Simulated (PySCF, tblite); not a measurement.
# C₅H₁₁NSSi: geometry, infrared bands and NMR shifts

What infrared bands and NMR shifts should C₅H₁₁NSSi (`C=C[Si]1(SC)CNC1`) show?

Computed with tblite 0.8.0 and PySCF 2.14.0, with density-fitted response routines of our own, on a single molecule in the gas phase. Atoms count from 0, in the outputs and in this text.

## 1. The starting structure

19 atoms, charge 0, multiplicity 1; geometry from: force field or distance geometry start.

Bonds of the start (Å): C0–C1 1.34, C1–Si2 1.81, Si2–S3 2.13, S3–C4 1.80, Si2–C5 1.90, C5–N6 1.47, N6–C7 1.48, C7–Si2 1.88, C0–H8 1.09, C0–H9 1.08, C1–H10 1.09, C4–H11 1.09, C4–H12 1.09, C4–H13 1.10, C5–H14 1.09, C5–H15 1.10, N6–H16 1.02, C7–H17 1.10, C7–H18 1.09.

## 2. Relaxing the molecule with GFN2-xTB

What the job is given:

```
{"job": {"kind": "relax", "xc": "GFN2-xTB", "basis": "xTB"}, "charge": 0, "multiplicity": 1}
C     -0.460100     2.496200     2.034600
C     -0.719600     1.208200     1.787000
Si    -0.067300     0.200200     0.428200
S      1.985800     0.577300     0.025100
C      2.385900    -0.519700    -1.342200
C     -1.165500     0.001800    -1.104700
N     -0.821000    -1.428400    -1.114300
C     -0.590600    -1.600600     0.339100
H     -0.901200     2.993500     2.897900
H      0.173900     3.097900     1.403700
H     -1.365700     0.658900     2.475600
H      2.230500    -1.569800    -1.078700
H      1.779700    -0.270700    -2.218500
H      3.444500    -0.385900    -1.614900
H     -0.844700     0.556600    -1.991500
H     -2.222300     0.209100    -0.903800
H     -1.516100    -2.046700    -1.527400
H     -1.507300    -1.832500     0.902900
H      0.171300    -2.336300     0.594400
```

Run with:

```
$ OMP_NUM_THREADS=1 python probes_run.py task.json out
```

The driver reads the jobs from task.json and runs them one after another.

Log:

```text
step      E/eV     max force
  0    -656.50702    2.037
  1    -656.57913    1.130
  2    -656.60979    0.538
  3    -656.63502    0.463
  4    -656.67602    0.339
  5    -656.69150    0.337
  6    -656.70312    0.295
  7    -656.70952    0.193
  8    -656.71413    0.183
  9    -656.71728    0.164
 10    -656.71985    0.129
 11    -656.72186    0.119
 12    -656.72375    0.126
 13    -656.72557    0.140
 14    -656.72736    0.120
 15    -656.72926    0.128
 16    -656.73147    0.123
 17    -656.73405    0.150
 18    -656.73680    0.156
 19    -656.73935    0.100
 20    -656.74165    0.113
 21    -656.74391    0.131
 22    -656.74592    0.116
 23    -656.74724    0.083
 24    -656.74797    0.061
 25    -656.74846    0.057
 26    -656.74902    0.057
 27    -656.74968    0.065
 28    -656.75040    0.080
 29    -656.75109    0.068
 30    -656.75170    0.055
 31    -656.75222    0.055
 32    -656.75259    0.048
 33    -656.75285    0.044
 34    -656.75305    0.037
 35    -656.75323    0.035
 36    -656.75341    0.037
 37    -656.75360    0.040
 38    -656.75384    0.041
 39    -656.75415    0.046
 40    -656.75453    0.044
 41    -656.75495    0.050
 42    -656.75535    0.053
 43    -656.75577    0.052
 44    -656.75627    0.056
 45    -656.75695    0.068
 46    -656.75773    0.068
 47    -656.75844    0.072
 48    -656.75907    0.072
 49    -656.75982    0.067
 50    -656.76082    0.093
 51    -656.76203    0.092
 52    -656.76321    0.070
 53    -656.76420    0.075
 54    -656.76508    0.082
 55    -656.76575    0.106
 56    -656.76686    0.109
 57    -656.76786    0.075
 58    -656.76907    0.060
 59    -656.76958    0.065
 60    -656.77058    0.057
 61    -656.77117    0.048
 62    -656.77166    0.066
 63    -656.77213    0.059
 64    -656.77269    0.056
 65    -656.77361    0.062
 66    -656.77418    0.067
 67    -656.77487    0.058
 68    -656.77532    0.054
 69    -656.77564    0.048
 70    -656.77593    0.047
 71    -656.77616    0.034
 72    -656.77639    0.038
 73    -656.77667    0.040
 74    -656.77707    0.052
 75    -656.77759    0.064
 76    -656.77810    0.050
 77    -656.77852    0.044
 78    -656.77893    0.039
 79    -656.77950    0.063
 80    -656.78034    0.087
 81    -656.78142    0.089
 82    -656.78248    0.096
 83    -656.78330    0.063
 84    -656.78388    0.081
 85    -656.78437    0.065
 86    -656.78495    0.068
 87    -656.78572    0.064
 88    -656.78607    0.049
 89    -656.78636    0.031
 90    -656.78655    0.025
 91    -656.78676    0.041
 92    -656.78699    0.044
 93    -656.78720    0.032
 94    -656.78737    0.048
 95    -656.78753    0.032
 96    -656.78768    0.039
 97    -656.78783    0.030
 98    -656.78793    0.022
 99    -656.78800    0.022
100    -656.78807    0.025
101    -656.78816    0.023
102    -656.78824    0.021
103    -656.78831    0.020
104    -656.78835    0.015
105    -656.78837    0.009
```

Relaxation path: (not every step is listed)

| step | energy from step 0 (eV) | largest force (eV/Å) |
| --- | --- | --- |
| 0 | 0.0000 | 2.0368 |
| 1 | -0.0721 | 1.1297 |
| 2 | -0.1028 | 0.5382 |
| 3 | -0.1280 | 0.4632 |
| 4 | -0.1690 | 0.3388 |
| 5 | -0.1845 | 0.3365 |
| 6 | -0.1961 | 0.2946 |
| 7 | -0.2025 | 0.1930 |
| 8 | -0.2071 | 0.1832 |
| 17 | -0.2270 | 0.1497 |
| 26 | -0.2420 | 0.0570 |
| 35 | -0.2462 | 0.0347 |
| 44 | -0.2492 | 0.0564 |
| 53 | -0.2572 | 0.0753 |
| 62 | -0.2646 | 0.0663 |
| 71 | -0.2691 | 0.0337 |
| 80 | -0.2733 | 0.0875 |
| 89 | -0.2793 | 0.0306 |
| 98 | -0.2809 | 0.0216 |
| 100 | -0.2810 | 0.0253 |
| 101 | -0.2811 | 0.0228 |
| 102 | -0.2812 | 0.0211 |
| 103 | -0.2813 | 0.0199 |
| 104 | -0.2813 | 0.0146 |
| 105 | -0.2813 | 0.0094 |

Distances of close pairs at the start and the end, largest changes first:

| bond | before (Å) | after (Å) | change (Å) |
| --- | --- | --- | --- |
| C1–Si2 | 1.813 | 1.876 | +0.062 |
| Si2–C7 | 1.877 | 1.925 | +0.047 |
| Si2–C5 | 1.896 | 1.924 | +0.028 |
| Si2–S3 | 2.126 | 2.153 | +0.027 |
| S3–C4 | 1.798 | 1.822 | +0.024 |
| N6–C7 | 1.482 | 1.464 | -0.017 |
| C4–H13 | 1.101 | 1.085 | -0.017 |
| C0–C1 | 1.337 | 1.323 | -0.014 |

The end geometry stands in the next job.

## 3. Infrared spectrum with GFN2-xTB

What the job is given:

```
{"job": {"kind": "ir", "xc": "GFN2-xTB", "basis": "xTB"}, "charge": 0, "multiplicity": 1}
C     -0.196254     2.334067     2.245709
C     -0.881794     1.372477     1.648766
Si    -0.175532     0.270072     0.305792
S      1.862906     0.864493    -0.049623
C      2.346204    -0.353246    -1.315501
C     -1.233497    -0.139871    -1.248627
N     -0.938210    -1.561179    -1.057485
C     -0.517993    -1.623380     0.343635
H     -0.623825     2.956663     3.016092
H      0.828559     2.534271     1.980836
H     -1.909804     1.198225     1.939322
H      2.269071    -1.353839    -0.905545
H      1.703982    -0.251672    -2.182984
H      3.375491    -0.134102    -1.578367
H     -0.913522     0.197481    -2.236027
H     -2.292863     0.118088    -1.135781
H     -1.702834    -2.182901    -1.292898
H     -1.314991    -1.908153     1.040450
H      0.305102    -2.328244     0.474774
```

Log:

```text
mode    cm-1     km/mol
  1     -41.0      3.21
  2      60.4      0.16
  3      78.2      3.21
  4      91.4      1.84
  5     104.0      0.67
  6     135.3      0.50
  7     175.8     14.00
  8     180.2      4.95
  9     225.6      9.60
 10     314.7      2.55
 11     415.5     18.96
 12     492.8     27.22
 13     544.5     65.48
 14     665.5     83.82
 15     700.6    118.87
 16     712.4      3.81
 17     723.6      3.62
 18     742.1     69.23
 19     819.1     69.42
 20     864.2     60.93
 21     921.8     10.15
 22     945.2      0.27
 23     959.5      2.23
 24    1007.3      9.22
 25    1022.3     16.69
 26    1023.1      1.96
 27    1086.2      1.22
 28    1103.3     19.12
 29    1155.1     35.63
 30    1167.8      1.83
 31    1235.7      6.95
 32    1267.0      4.75
 33    1319.5      1.66
 34    1328.4     10.22
 35    1409.9      8.11
 36    1445.0      6.10
 37    1449.3      6.90
 38    1483.1      0.01
 39    1488.5      0.88
 40    1663.7     13.90
 41    2874.6     25.91
 42    2879.5    140.65
 43    2950.7     58.51
 44    2954.3     16.76
 45    3037.0     35.16
 46    3048.3      3.03
 47    3054.8      6.11
 48    3062.3      2.38
 49    3082.6     29.38
 50    3119.1     43.80
 51    3381.3     30.87
```

The strongest bands and the atoms that carry them (share of the mass-weighted mode):

| cm⁻¹ | km/mol | atoms |
| --- | --- | --- |
| 544 | 65.5 | Si2 28 %, N6 18 %, S3 12 % |
| 666 | 83.8 | Si2 31 %, C7 25 %, C5 25 % |
| 701 | 118.9 | Si2 21 %, C1 19 %, H16 14 % |
| 742 | 69.2 | Si2 30 % |
| 819 | 69.4 | Si2 20 %, H18 13 %, H14 13 % |
| 864 | 60.9 | H16 26 %, C7 21 %, C5 21 % |
| 2880 | 140.7 | H15 60 %, H17 28 % |
| 2951 | 58.5 | H18 73 %, H14 18 % |

## 4. Shielding tensors: PBE0/pcSseg-1

The job, as its differences from that of step 3:

```diff
@@ -1,2 +1,2 @@
-{"job": {"kind": "ir", "xc": "GFN2-xTB", "basis": "xTB"}, "charge": 0, "multiplicity": 1}
+{"job": {"kind": "nmr", "xc": "PBE0", "basis": "pcSseg-1"}, "charge": 0, "multiplicity": 1}
 C     -0.196254     2.334067     2.245709
```

Level: GIAO PBE0/pcSseg-1 NMR shielding, non-relativistic, gas phase.

Log:

```text
coarse grid: 16560 points
cycle   1  E = -938.8352573155  dE =  8.305e-01  |g| = 4.606e-01  |ddm| = 3.993e+00
cycle   2  E = -938.8317092799  dE =  3.548e-03  |g| = 4.946e-01  |ddm| = 9.245e-01
cycle   3  E = -938.8909998765  dE = -5.929e-02  |g| = 6.699e-02  |ddm| = 4.948e-01
cycle   4  E = -938.8918488772  dE = -8.490e-04  |g| = 2.911e-02  |ddm| = 9.613e-02
cycle   5  E = -938.8920428198  dE = -1.939e-04  |g| = 4.626e-03  |ddm| = 3.212e-02
cycle   6  E = -938.8920476548  dE = -4.835e-06  |g| = 1.282e-03  |ddm| = 6.188e-03
final grid: 149800 points
cycle   7  E = -938.9406885070  dE = -3.539e-05  |g| = 1.032e-02  |ddm| = 3.170e-02
cycle   8  E = -938.9406735642  dE =  1.494e-05  |g| = 1.279e-02  |ddm| = 2.127e-02
cycle   9  E = -938.9407153418  dE = -4.178e-05  |g| = 1.102e-03  |ddm| = 1.319e-02
cycle  10  E = -938.9407156616  dE = -3.199e-07  |g| = 2.604e-04  |ddm| = 1.519e-03
cycle  11  E = -938.9407156770  dE = -1.532e-08  |g| = 8.237e-05  |ddm| = 2.601e-04
cycle  12  E = -938.9407156783  dE = -1.372e-09  |g| = 4.105e-05  |ddm| = 1.088e-04
cycle  13  E = -938.9407156788  dE = -4.245e-10  |g| = 8.044e-06  |ddm| = 3.908e-05
converged SCF energy = -938.9407156788

GIAO shielding tensors (ppm)
atom      isotropic    diamagn.    paramagn.     s11        s22        s33       span
  0 C       41.100     253.008    -211.907    -83.561     38.674    168.188    251.749
  1 C       47.059     261.864    -214.805    -65.242     40.222    166.198    231.439
  2 Si     322.130     879.804    -557.674    268.757    319.602    378.030    109.273
  3 S      696.516    1059.886    -363.370    630.729    644.052    814.768    184.039
  4 C      175.146     250.749     -75.603    165.659    167.485    192.294     26.635
  5 C      135.235     255.618    -120.383     93.402    128.467    183.837     90.435
  6 N      238.412     321.836     -83.424    190.630    231.619    292.988    102.357
  7 C      135.784     255.627    -119.843     93.646    128.344    185.362     91.716
  8 H       25.228      27.209      -1.981     22.638     24.327     28.717      6.079
  9 H       25.515      31.688      -6.172     22.342     22.921     31.282      8.941
 10 H       25.261      30.952      -5.691     23.898     24.206     27.681      3.783
 11 H       29.218      30.979      -1.762     23.513     27.586     36.553     13.040
 12 H       29.166      30.931      -1.765     23.382     27.621     36.494     13.112
 13 H       29.522      28.806       0.716     23.343     26.792     38.432     15.089
 14 H       28.157      32.001      -3.844     25.312     25.740     33.420      8.107
 15 H       28.023      32.130      -4.106     24.426     26.677     32.967      8.541
 16 H       31.389      32.589      -1.200     22.027     29.963     42.178     20.150
 17 H       28.031      32.172      -4.141     24.441     26.656     32.996      8.556
 18 H       28.138      32.107      -3.970     25.222     25.847     33.345      8.123
```

Run time: 1.7 min. Hardware: 1 thread of Intel Xeon at 2.50GHz, shared host; peak memory 0.85 GiB.

Shifts follow as δ = σ(reference) − σ, with reference shieldings (ppm) from runs at the same level and on the same kind of geometry: 1H TMS 31.72, 13C TMS 186.9, 29Si TMS 349.2, 15N NH3 267.7, 33S CS2 504. The references are single molecules in the gas phase, so shifts against H2O, NH3 or PH3 are not on the usual liquid scales. Atoms listed in one row are averaged.

| atoms | environment | σ (ppm) | δ (ppm) | δ scaled to CDCl3 |
| --- | --- | --- | --- | --- |
| C0 | terminal =CH2 carbon | 41.1 | 145.8 | 140.4 |
| C1 | alkene CH | 47.1 | 139.9 | 134.6 |
| C5, C7 | sp3 CH2 bonded to N and Si | 135.5 | 51.4 | 48.3 |
| C4 | methyl carbon bonded to S | 175.1 | 11.8 | 5.2 |
| H8 | hydrogen on a terminal =CH2 carbon | 25.23 | 6.49 | 6.22 |
| H10 | hydrogen on an alkene CH | 25.26 | 6.46 | 6.19 |
| H9 | hydrogen on a terminal =CH2 carbon | 25.52 | 6.20 | 5.95 |
| H15, H17 | hydrogen on an sp3 CH2 bonded to N and Si | 28.03 | 3.69 | 3.58 |
| H14, H18 | hydrogen on an sp3 CH2 bonded to N and Si | 28.15 | 3.57 | 3.47 |
| H11, H12, H13 | hydrogen on a methyl carbon bonded to S | 29.30 | 2.41 | 2.38 |
| H16 | hydrogen on an amine nitrogen | 31.39 | 0.33 | – |
| Si2 | silicon bonded to 3 C, S, in a 4-membered ring | 322.1 | 27.0 | – |
| S3 | sulfur bonded to C, Si | 697 | -193 | – |
| N6 | amine nitrogen | 238.4 | 29.3 | – |

The scaled column applies a straight-line fit of computed shieldings to shifts measured in CDCl3, with any fitted terms for Cl, Br or S neighbours (root-mean-square error 0.16 ppm for H, 1.9 ppm for C).

Charges from the same density, by scheme (e):

| atoms | Mulliken | IAO | Hirshfeld | ESP fit |
| --- | --- | --- | --- | --- |
| C0 | -0.12 | -0.26 | -0.07 | -0.21 |
| C1 | -0.52 | -0.43 | -0.14 | -0.34 |
| Si2 | 0.99 | 0.94 | 0.36 | 0.29 |
| S3 | -0.35 | -0.18 | -0.10 | -0.21 |
| C4 | -0.37 | -0.49 | -0.11 | -0.53 |
| C5, C7 | -0.35 | -0.44 | -0.13 | 0.03 |
| N6 | -0.48 | -0.42 | -0.18 | -0.73 |

Mayer bond orders: C0–C1 1.99, C1–Si2 0.91, Si2–S3 1.00, S3–C4 1.00, Si2–C5 0.89, C5–N6 0.97, N6–C7 0.97, C7–Si2 0.89.

Ring of atoms Si2, C5, N6, C7: NICS(0) -1.6, NICS(1) -0.6, NICS(1)zz 0.8 ppm.

## 5. Summary of results

| quantity | value |
| --- | --- |
| strongest single infrared mode (GFN2-xTB) | 2880 cm⁻¹, 141 km/mol |
| zero-point energy (GFN2-xTB) | 94.3 kcal/mol |
| 13C shifts against TMS (PBE0/pcSseg-1, means over atoms taken as alike) | 145.8, 139.9, 51.4, 11.8 ppm |
| 1H shifts against TMS (PBE0/pcSseg-1, means over atoms taken as alike) | 6.49, 6.46, 6.20, 3.69, 3.57, 2.41, 0.33 ppm |
| 29Si shifts against TMS (PBE0/pcSseg-1) | 27.0 ppm |
| 33S shifts against CS2 (PBE0/pcSseg-1) | -193 ppm |
| 15N shifts against NH3 (PBE0/pcSseg-1) | 29.3 ppm |

**Reading.** The optimisation took 105 steps and gained 0.281 eV; among the bonded pairs, C1–Si2 changed most, from 1.813 to 1.876 Å. The lowest mode is imaginary (41i cm⁻¹), so the xTB geometry is not a minimum. The strongest single mode, at 2880 cm⁻¹, moves mainly H15. GFN2-xTB is a fitted tight-binding method: band positions and strengths are rough. Its intensities can rank the bands wrongly. C0 (terminal =CH2 carbon) lies farthest downfield among carbon, at 145.8 ppm; an sp2 carbon of a C=C bond. At PBE0/pcSseg-1: Shielding is most anisotropic at C0 (span 252 ppm, paramagnetic term -212 ppm).
